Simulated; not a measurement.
# K3AlO2: one candidate of a structure search, part 2 of 3

Aim: relax a trial structure of K3AlO2 and see where it ends.

DFT PBE, scalar-relativistic, plane waves, PAW. Earlier steps stand in the parts before.

### 4 Final relaxation

Contents of input.yaml:

```yaml
crystal:
  lattice:
    - [6.24807764, 0.0, 0.0]
    - [-3.12403882, 5.41099397, 0.0]
    - [0.0, 0.0, 4.06266024]
  atoms:
    - { symbol: K, position: [0.5, 0.0, 0.5] }
    - { symbol: K, position: [0.0, 0.5, 0.5] }
    - { symbol: K, position: [0.5, 0.5, 0.5] }
    - { symbol: Al, position: [0.0, 0.0, 0.0] }
    - { symbol: O, position: [0.66666667, 0.33333333, 0.0], spin: 0.35 }
    - { symbol: O, position: [0.33333333, 0.66666667, 0.0], spin: 0.35 }
basis:
  ecutwfc: 420
kpoints:
  mp_grid: { grid: [6, 6, 10] }
hamiltonian:
  xc: pbe
scf:
  occupations: { method: gaussian, width: 0.1 }
output:
  forces: true
  stress: true
  eigenvalues: true
  populations: true
magnetization:
  spin_polarized: true
relax:
  adjacent_minimum: "off"
  f_tol: 0.01
  max_steps: 80
  cell: { stress_tol: 0.05 }
```

On the command line:

```
$ dft run input.yaml --threads 1 --pin off --max-ram 2560MiB --backend cpu --events-out ev --progress --plain --runs-dir out
```

The program printed:

```text
Warning: RAYON_NUM_THREADS=1 ignored (pool sized by the plan → 1); use --threads N
Engine: dft, x86_64-unknown-linux-gnu
Pseudopotentials: kind: paw
Pseudopotential: K, paw, valence charge 9, recommended cutoff 420 eV (normal), K.paw
Pseudopotential: Al, paw, valence charge 3, recommended cutoff 420 eV (normal), Al.paw
Pseudopotential: O, paw, valence charge 6, recommended cutoff 420 eV (normal), O.paw
Functional definition: PBE
  parameter kappa = 0.804
  parameter beta = 0.06672455060314922
  exchange = pbe_x(kappa = kappa, mu = beta*pi^2/3)
  correlation = pbe_c(beta = beta)
Crystal: 6 atoms, lattice volume = 137.352 Å³
Basis set: ecut = 420 eV, 2701 PW (Γ), exchange–correlation on 90×90×60 points (8 copies of the dense FFT grid, shifted against one another)
Bands: 28, of which v1, the nominal top of the filled ones, is band 21 counted from 1 (20 counted from 0)
Symmetry: 24 space group operations
Space group: P6/mmm (ITA 191), of the structure as read, at distance tolerance 5.2e-5 Å
Magnetic group: BNS 191.233 (UNI 1463), of the structure as read, at distance tolerance 5.2e-5 Å
k-points: 42 of 360
Non-local potential: K, projectors of the file, l = 0: 3, l = 1: 2, l = 2: 2
Non-local potential: Al, projectors of the file, l = 0: 2, l = 1: 2, l = 2: 1
Non-local potential: O, projectors of the file, l = 0: 2, l = 1: 2, l = 2: 1
PAW form: soft (Blöchl's): semilocal exchange-correlation on the pseudo side does not see the compensation charge
PAW one-centre angular grid: K, 110 points (default); XC on 64 Gauss nodes
PAW one-centre angular grid: Al, 110 points (default); XC on 64 Gauss nodes
PAW one-centre angular grid: O, 110 points (default); XC on 64 Gauss nodes
Initial density: superposition of atomic densities (chi_scale 0.1, normalization cell, long waves kept (reshape's long-wave potential 0.03 eV rms))
Starting moments: Σ|m| = 0.7 μB on 2 of 6 sites
Initial wavefunctions: pseudopotential atomic-orbital guess
Functional: x = pbe(κ = 0.804, μ = 0.2195149727645171), c = pbe(β = 0.06672455060314922)
SCF iter   1: F=—  HF=-6286.203997 eV  |F-HF|=—  |Δ(HF+E_count)|=         —  Δρ=5.40e-2 (↑5.15e-2 ↓5.40e-2)  dr2=1.57e1  dr2_m=2.32e-2  M=0.643 μB ∫|m|=0.887 μB  β_m=1.00  ethr=3.10e-3  ⟨swp⟩=8.2  Hψ=12464  notcnv=0
preconditioner: auto → Kerker (q_TF=auto, 2.239 Å⁻¹)  [metal: Δε(μ)=0.017 eV  Ē_g=13.005 eV  σ=0.100 eV  W_gap=0.10  n_scr=26 (ndim 8)  ℏωp=19.0 eV  f_vac=0.000  D(μ)=4.27/eV (n_scr^D=32)]
spin=Collinear: Kerker preconditioning applied to the charge; magnetization (m = ρ↑ − ρ↓) channel mixes plain (no charge-response kernel on spin).
SCF iter   2: F=—  HF=-6284.036928 eV  |F-HF|=—  |Δ(HF+E_count)|=    2.17e0  Δρ=1.95e-2 (↑1.39e-2 ↓1.95e-2)  dr2=4.04e0  dr2_m=9.30e-2  M=0.069 μB ∫|m|=0.424 μB  β_m=0.30  ethr=3.10e-3  ⟨swp⟩=3.0  Hψ=5236  notcnv=0  defer=163
SCF iter   3: F=—  HF=-6283.664123 eV  |F-HF|=—  |Δ(HF+E_count)|=   3.73e-1  Δρ=1.20e-2 (↑1.20e-2 ↓1.09e-2)  dr2=2.11e0  dr2_m=1.67e-2  M=0.214 μB ∫|m|=0.530 μB  β_m=0.30  ethr=3.10e-3  ⟨swp⟩=2.0  Hψ=3385  notcnv=0  defer=175
SCF iter   4: F=—  HF=-6282.987553 eV  |F-HF|=—  |Δ(HF+E_count)|=   6.77e-1  Δρ=8.75e-3 (↑5.54e-3 ↓8.75e-3)  dr2=2.60e-1  dr2_m=1.03e-2  M=0.563 μB ∫|m|=0.751 μB  β_m=1.00  ethr=3.10e-3  ⟨swp⟩=4.0  Hψ=5519  notcnv=0  defer=173
SCF iter   5: F=—  HF=-6282.957733 eV  |F-HF|=—  |Δ(HF+E_count)|=   2.98e-2  Δρ=6.68e-3 (↑4.70e-3 ↓6.68e-3)  dr2=2.71e-1  dr2_m=2.74e-3  M=0.429 μB ∫|m|=0.683 μB  β_m=0.30  ethr=6.19e-4  ⟨swp⟩=2.2  Hψ=3963  notcnv=0  defer=175
SCF iter   6: F=—  HF=-6282.921035 eV  |F-HF|=—  |Δ(HF+E_count)|=   3.67e-2  Δρ=2.89e-3 (↑1.93e-3 ↓2.89e-3)  dr2=2.63e-2  dr2_m=2.94e-3  M=0.589 μB ∫|m|=0.809 μB  β_m=1.00  ethr=6.19e-4  ⟨swp⟩=3.4  Hψ=3455  notcnv=0  defer=175
SCF iter   7: F=—  HF=-6282.925642 eV  |F-HF|=—  |Δ(HF+E_count)|=   4.61e-3  Δρ=8.92e-4 (↑8.92e-4 ↓7.66e-4)  dr2=6.46e-3  dr2_m=1.24e-4  M=0.574 μB ∫|m|=0.813 μB  β_m=0.30  ethr=6.27e-5  ⟨swp⟩=1.9  Hψ=3216  notcnv=0  defer=172
SCF iter   8: F=—  HF=-6282.926905 eV  |F-HF|=—  |Δ(HF+E_count)|=   1.26e-3  Δρ=5.23e-4 (↑5.23e-4 ↓5.17e-4)  dr2=1.75e-3  dr2_m=4.81e-5  M=0.569 μB ∫|m|=0.812 μB  β_m=0.30  ethr=1.54e-5  ⟨swp⟩=2.3  Hψ=3668  notcnv=0  defer=172
Mixer restart at iter 8: flushing history
spin-set hold released at iteration 8 (site moments contracting): the magnetisation degrees of freedom join the quasi-Newton model from the next iteration; the mixer history was flushed
SCF iter   9: F=—  HF=-6282.927514 eV  |F-HF|=—  |Δ(HF+E_count)|=   6.09e-4  Δρ=5.36e-4 (↑2.76e-4 ↓5.36e-4)  dr2=5.29e-4  dr2_m=1.25e-4  M=0.578 μB ∫|m|=0.827 μB  β_m=0.41  ethr=4.16e-6  ⟨swp⟩=1.7  Hψ=2450  notcnv=0  defer=172
SCF iter  10: F=—  HF=-6282.928040 eV  |F-HF|=—  |Δ(HF+E_count)|=   5.26e-4  Δρ=3.82e-4 (↑3.03e-4 ↓3.82e-4)  dr2=2.76e-4  dr2_m=1.08e-4  M=0.578 μB ∫|m|=0.832 μB  β_m=0.37  ethr=1.26e-6  ⟨swp⟩=1.5  Hψ=2397  notcnv=0  defer=172
SCF iter  11: F=—  HF=-6282.928460 eV  |F-HF|=—  |Δ(HF+E_count)|=   4.20e-4  Δρ=2.97e-4 (↑2.10e-4 ↓2.97e-4)  dr2=1.50e-4  dr2_m=6.75e-5  M=0.581 μB ∫|m|=0.846 μB  β_m=0.78  ethr=6.58e-7  ⟨swp⟩=2.0  Hψ=2752  notcnv=0  defer=172
SCF iter  12: F=—  HF=-6282.928612 eV  |F-HF|=—  |Δ(HF+E_count)|=   1.51e-4  Δρ=3.22e-5 (↑2.27e-5 ↓3.22e-5)  dr2=9.94e-6  dr2_m=7.42e-8  M=0.583 μB ∫|m|=0.866 μB  β_m=0.89  ethr=3.56e-7  ⟨swp⟩=2.0  Hψ=3720  notcnv=0  defer=172
SCF iter  13: F=—  HF=-6282.928616 eV  |F-HF|=—  |Δ(HF+E_count)|=   4.42e-6  Δρ=1.17e-5 (↑1.17e-5 ↓9.89e-6)  dr2=1.24e-6  dr2_m=5.26e-8  M=0.583 μB ∫|m|=0.866 μB  β_m=0.94  ethr=2.37e-8  ⟨swp⟩=1.0  Hψ=2238  notcnv=0  defer=172
SCF iter  14: F=—  HF=-6282.928616 eV  |F-HF|=—  |Δ(HF+E_count)|=   1.39e-7  Δρ=7.23e-6 (↑3.22e-6 ↓7.23e-6)  dr2=6.77e-8  dr2_m=2.87e-8  M=0.583 μB ∫|m|=0.865 μB  β_m=0.97  ethr=2.38e-10  ⟨swp⟩=10.8  Hψ=12944  notcnv=0
SCF iter  15: F=—  HF=-6282.928616 eV  |F-HF|=—  |Δ(HF+E_count)|=   4.36e-8  Δρ=2.33e-6 (↑8.31e-7 ↓2.33e-6)  dr2=2.31e-8  dr2_m=9.21e-10  M=0.583 μB ∫|m|=0.865 μB  β_m=0.99  ethr=1.61e-10  ⟨swp⟩=3.2  Hψ=6031  notcnv=0
iter 16 did not close the SCF: its close was put off until two iterations running show no level that it waits for move by more than its bar (scf_convergence_deferred on its scf_iter line)
SCF iter  16: F=-6282.928616 eV  HF=-6282.928616 eV  |F-HF|=1.81e-9  |Δ(HF+E_count)|=  5.64e-10  Δρ=6.03e-7 (↑2.86e-7 ↓6.03e-7)  dr2=2.41e-9  dr2_m=4.68e-11  M=0.583 μB ∫|m|=0.865 μB  β_m=0.99  ethr=5.51e-11  ⟨swp⟩=3.0  Hψ=4916  notcnv=0
SCF iter  17: F=-6282.928616 eV  HF=-6282.928616 eV  |F-HF|=4.27e-11  |Δ(HF+E_count)|=  2.66e-10  Δρ=1.03e-7 (↑1.01e-7 ↓1.03e-7)  dr2=9.02e-11  dr2_m=1.01e-12  M=0.583 μB ∫|m|=0.865 μB  ethr=5.73e-12  ⟨swp⟩=1.0  Hψ=5104  notcnv=0
SCF 1 converged in 17 iterations: F = -6282.928616 eV  dr2 = 9.02e-11
relax step   1: F+E_penalty+E_count = -6282.92861638 eV  Δ(F+E_penalty+E_count) = +0.000e0 eV  max|allowed force component| = 9.252e-17 eV/Å  Δτ_max = 0.0000 Å  P = -0.232 GPa  Ω = 137.352 Å³  (17 SCF iters, dr2 threshold 1.00e-7 eV, accepted)
[... from here on, the SCF cycles and remarks between the steps are left out ...]
relax step   2: F+E_penalty+E_count = -6283.15531602 eV  Δ(F+E_penalty+E_count) = -2.267e-1 eV  max|allowed force component| = 4.395e-17 eV/Å  Δτ_max = 0.0000 Å  P = +0.427 GPa  Ω = 137.024 Å³  energy of the carried Pulay correction = +1.322e-3 eV  (9 SCF iters, dr2 threshold 6.00e-7 eV, accepted)
relax step   3: F+E_penalty+E_count = -6283.29418757 eV  Δ(F+E_penalty+E_count) = -1.389e-1 eV  max|allowed force component| = 1.156e-17 eV/Å  Δτ_max = 0.0000 Å  P = +0.467 GPa  Ω = 140.200 Å³  energy of the carried Pulay correction = -9.619e-4 eV  (10 SCF iters, dr2 threshold 6.00e-7 eV, accepted)
relax step   4: F+E_penalty+E_count = -6283.30794177 eV  Δ(F+E_penalty+E_count) = -1.375e-2 eV  max|allowed force component| = 1.203e-16 eV/Å  Δτ_max = 0.0000 Å  P = +0.016 GPa  Ω = 143.768 Å³  energy of the carried Pulay correction = -4.199e-3 eV  (9 SCF iters, dr2 threshold 6.00e-7 eV, accepted)
relax step   5: F+E_penalty+E_count = -6283.30792030 eV  Δ(F+E_penalty+E_count) = +2.146e-5 eV  max|allowed force component| = 2.776e-17 eV/Å  Δτ_max = 0.0000 Å  P = -0.012 GPa  Ω = 143.813 Å³  energy of the carried Pulay correction = -4.277e-3 eV  (6 SCF iters, dr2 threshold 1.30e-8 eV, accepted)
relax step   6: F+E_penalty+E_count = -6283.35738725 eV  Δ(F+E_penalty+E_count) = -4.947e-2 eV  max|allowed force component| = 2.776e-17 eV/Å  Δτ_max = 0.0000 Å  P = +0.437 GPa  Ω = 143.813 Å³  stress off target by 6.85e-1 GPa  SCF on the basis re-selected at this cell (its energy is not comparable with the rows above)  (9 SCF iters)
relax step   7: F+E_penalty+E_count = -6283.36712101 eV  Δ(F+E_penalty+E_count) = -9.734e-3 eV  max|allowed force component| = 3.701e-17 eV/Å  Δτ_max = 0.0000 Å  P = +0.128 GPa  Ω = 147.139 Å³  energy of the carried Pulay correction = -3.905e-3 eV  (8 SCF iters, dr2 threshold 6.00e-7 eV, accepted)
relax step   8: F+E_penalty+E_count = -6283.36657864 eV  Δ(F+E_penalty+E_count) = +5.424e-4 eV  max|allowed force component| = 6.168e-18 eV/Å  Δτ_max = 0.0000 Å  P = +0.001 GPa  Ω = 148.527 Å³  energy of the carried Pulay correction = -5.756e-3 eV  (8 SCF iters, dr2 threshold 1.01e-7 eV, accepted)
relax step   9: F+E_penalty+E_count = -6283.37384781 eV  Δ(F+E_penalty+E_count) = -7.269e-3 eV  max|allowed force component| = 9.252e-18 eV/Å  Δτ_max = 0.0000 Å  P = +0.024 GPa  Ω = 148.527 Å³  stress off target by 5.85e-2 GPa  SCF on the basis re-selected at this cell (its energy is not comparable with the rows above)  (7 SCF iters)
relax step  10: F+E_penalty+E_count = -6283.37361795 eV  Δ(F+E_penalty+E_count) = +2.299e-4 eV  max|allowed force component| = 1.850e-17 eV/Å  Δτ_max = 0.0000 Å  P = +0.003 GPa  Ω = 148.919 Å³  energy of the carried Pulay correction = -4.106e-4 eV  (7 SCF iters, dr2 threshold 8.57e-9 eV, accepted)
relax step  11: F+E_penalty+E_count = -6283.37398958 eV  Δ(F+E_penalty+E_count) = -3.716e-4 eV  max|allowed force component| = 2.776e-17 eV/Å  Δτ_max = 0.0000 Å  P = +0.004 GPa  Ω = 148.919 Å³  stress off target by 7.69e-3 GPa  SCF on the basis re-selected at this cell (its energy is not comparable with the rows above)  (5 SCF iters)
basis re-selected at this cell: Δ(F+E_penalty+E_count) = -3.716e-4 eV, ΔP = +0.001 GPa vs the last step (what re-selecting the basis moved, of the pressure what is left beyond the Pulay correction that the steps carried, after the strain that the cell walked since its last selection, with what the two solves' SCF thresholds leave and, on support functions, any second-order correction that the steps lacked; it is no measure of the basis error at this ecutwfc). This SCF's stress stands 7.69e-3 GPa from its target on what of the cell is left free (relax.cell.stress_tol is 5.00e-2 GPa) and its largest allowed force component is 2.78e-17 eV/Å (relax.f_tol is 1.00e-2 eV/Å): within both
SCF converged after 5 iterations
Magnetization: 0.6000 μB (21.3000 up, 20.7000 down)
Absolute magnetization: 0.8913 μB (∫|ρ↑−ρ↓|, with the PAW one-centre terms)
Spin contamination: 0.0227 ħ² per cell (⟨S²⟩ above its minimum at these occupations)
Per-site moments (μB) at R_I (Å): [(0.0006809893232175256, 1.1056717318783467), (0.0006809893232174324, 1.1056717318783467), (0.0006809893232176576, 1.1056717318783467), (-0.05037426712724339, 1.462734855683975), (0.35434818271087953, 1.1056717318783467), (0.3543481827108794, 1.1056717318783467)]
Free energy (F): -6283.373990 eV
Harris-Foulkes:  -6283.373990 eV  (|F-HF|=2.55e-11)
Internal energy: -6283.352325 eV  (E = F + TS)
E sigma→0 (E₀):  -6283.363158 eV
Entropy (-TS):   -0.021664 eV (-3.611 meV/atom)
Fermi energy:    3.403086 eV
--- Per-component energies (eV) ---
  E_band       = -326.238165
  E_kinetic    = 1126.494850
  E_local      = -3039.693064  (includes V_loc(G=0)·N_el)
  E_nonlocal   = 146.744890
  E_hartree    = 1153.712223
  E_xc         = -589.818497
  E_vxc        = -707.669068  (∫ρ·V_xc dr)
  E_paw        = -3127.061824  (= ΣΔE_a)
  E_vpaw       = -159.545132  (= ΣTr[D̂ρ^β])
  E_aug_tail   = 0.004677  (compensation charges beyond the density's cutoff)
  E_ewald      = -1953.735581
  E_smearing   = -0.021664  (= −TS)
  E_closure    = 0.000000  (closes the sum)
  Σ components = -6283.373990   (vs F -6283.373990, Δ=0.00e0)
--- Forces (eV/Å), atoms counted from 1 ---
  atom   1  K     -0.00000000     0.00000000     0.00000000
  atom   2  K      0.00000000    -0.00000000     0.00000000
  atom   3  K     -0.00000000     0.00000000     0.00000000
  atom   4  Al     0.00000000    -0.00000000     0.00000000
  atom   5  O     -0.00000000     0.00000000     0.00000000
  atom   6  O     -0.00000000    -0.00000000     0.00000000
  max |Σ_I F_I| component: 1.39e-17 eV/Å
--- Stress (GPa, compression-positive) ---
        0.007692       0.000000       0.000000
        0.000000       0.007692       0.000000
        0.000000       0.000000      -0.004526
  P = ⅓ Tr σ = 0.0036 GPa (0.036 kbar)
--- Band table (eV; the first three rows and the last of 84) ---
  k-point 0 ↑: bands = ["-25.3783", "-25.2860", "-25.2860", "-12.2929", "-11.8718", "-9.2328", "-9.2328", "-8.8676", "-8.6182", "-8.5289", "-8.5289", "-8.5001", "-8.4984", "-8.4984", "-1.6581", "2.2132", "2.2132", "2.4507", "2.7410", "2.7410", "2.9237", "4.2972", "4.2972", "7.8159", "8.3521", "8.3521", "8.6287", "9.4270"]
[... 3 lines left out ...]
--- Relaxed structure (8 steps of the walk, 8 accepted, 3 SCFs on fresh bases) ---
  F+E_penalty+E_count = -6283.37398958 eV   max|allowed force component| = 2.776e-17 eV/Å   (the final SCF, on the basis selected at the relaxed cell)
  cell:  # Å, volume = 148.9186 Å³
    - [6.963671691236133, 0.0, 0.0]
    - [-3.4818358456180665, 6.030716588225037, 0.0]
    - [0.0, 0.0, 3.546023892567212]
  atoms:
    - { symbol: K, position: [0.5, 6.994994534042425e-35, 0.5] }
    - { symbol: K, position: [0.0, 0.5, 0.5] }
    - { symbol: K, position: [0.5, 0.5, 0.5] }
    - { symbol: Al, position: [2.5658062355920323e-34, 1.3668664230832026e-34, 0.0] }
    - { symbol: O, position: [0.6666666666666666, 0.3333333333333333, 0.0] }
    - { symbol: O, position: [0.3333333333333333, 0.6666666666666666, 0.0] }
--- Löwdin populations: 6 sites ---
  site symbol       q [e]    m [muB]
     0      K      8.2139    -0.0090
     1      K      8.2139    -0.0090
     2      K      8.2139    -0.0090
     3     Al      3.0423    -0.1157
     4      O      6.9996     0.3796
     5      O      6.9996     0.3796
  spilling = 0.007540 (of n_electrons = 42.000000)
```

Run time: 8.4 min. Hardware: 1 thread of AMD EPYC (Zen 3), shared host; peak memory 0.59 GiB.

Step by step:

```
step  energy from step 1 (eV/cell)  largest force component (eV/Å)  pressure (GPa)  volume (Å³)
   1                        0.0000                          0.0000           -0.23       137.35
   2                       -0.2267                          0.0000            0.43       137.02
   3                       -0.3656                          0.0000            0.47       140.20
   4                       -0.3793                          0.0000            0.02       143.77
   5                       -0.3793                          0.0000           -0.01       143.81
   6                       -0.4288                          0.0000            0.44       143.81
   7                       -0.4385                          0.0000            0.13       147.14
   8                       -0.4380                          0.0000            0.00       148.53
   9                       -0.4452                          0.0000            0.02       148.53
  10                       -0.4450                          0.0000            0.00       148.92
  11                       -0.4454                          0.0000            0.00       148.92
```

Step 1 is the start. Steps 6, 9, 11 each repeat the geometry before them on a plane-wave basis chosen anew, so the energy can jump there without any move.

|  | before | after | change |
| --- | --- | --- | --- |
| a (Å) | 6.248 | 6.964 | +11.5 % |
| b (Å) | 6.248 | 6.964 | +11.5 % |
| c (Å) | 4.063 | 3.546 | -12.7 % |
| volume (Å³/atom) | 22.89 | 24.82 | +8.4 % |
| shortest distance (Å) | 2.717 | 2.680 | -1.3 % |
| space group (0.01 Å) | P6/mmm | P6/mmm | same |

Forces and stress were held to the start's 24 operations: a distortion of lower symmetry was not tested.

By site:

```
atom  moment in the atom's sphere (μB)  Löwdin electrons
  K1                              0.00              8.21
  K2                              0.00              8.21
  K3                              0.00              8.21
 Al4                             -0.05              3.04
  O5                              0.35              7.00
  O6                              0.35              7.00
```

The Löwdin counts miss 0.32 of the 42 electrons, which the atomic orbitals do not span, so they are no charges.

[end of part 2 of 3]
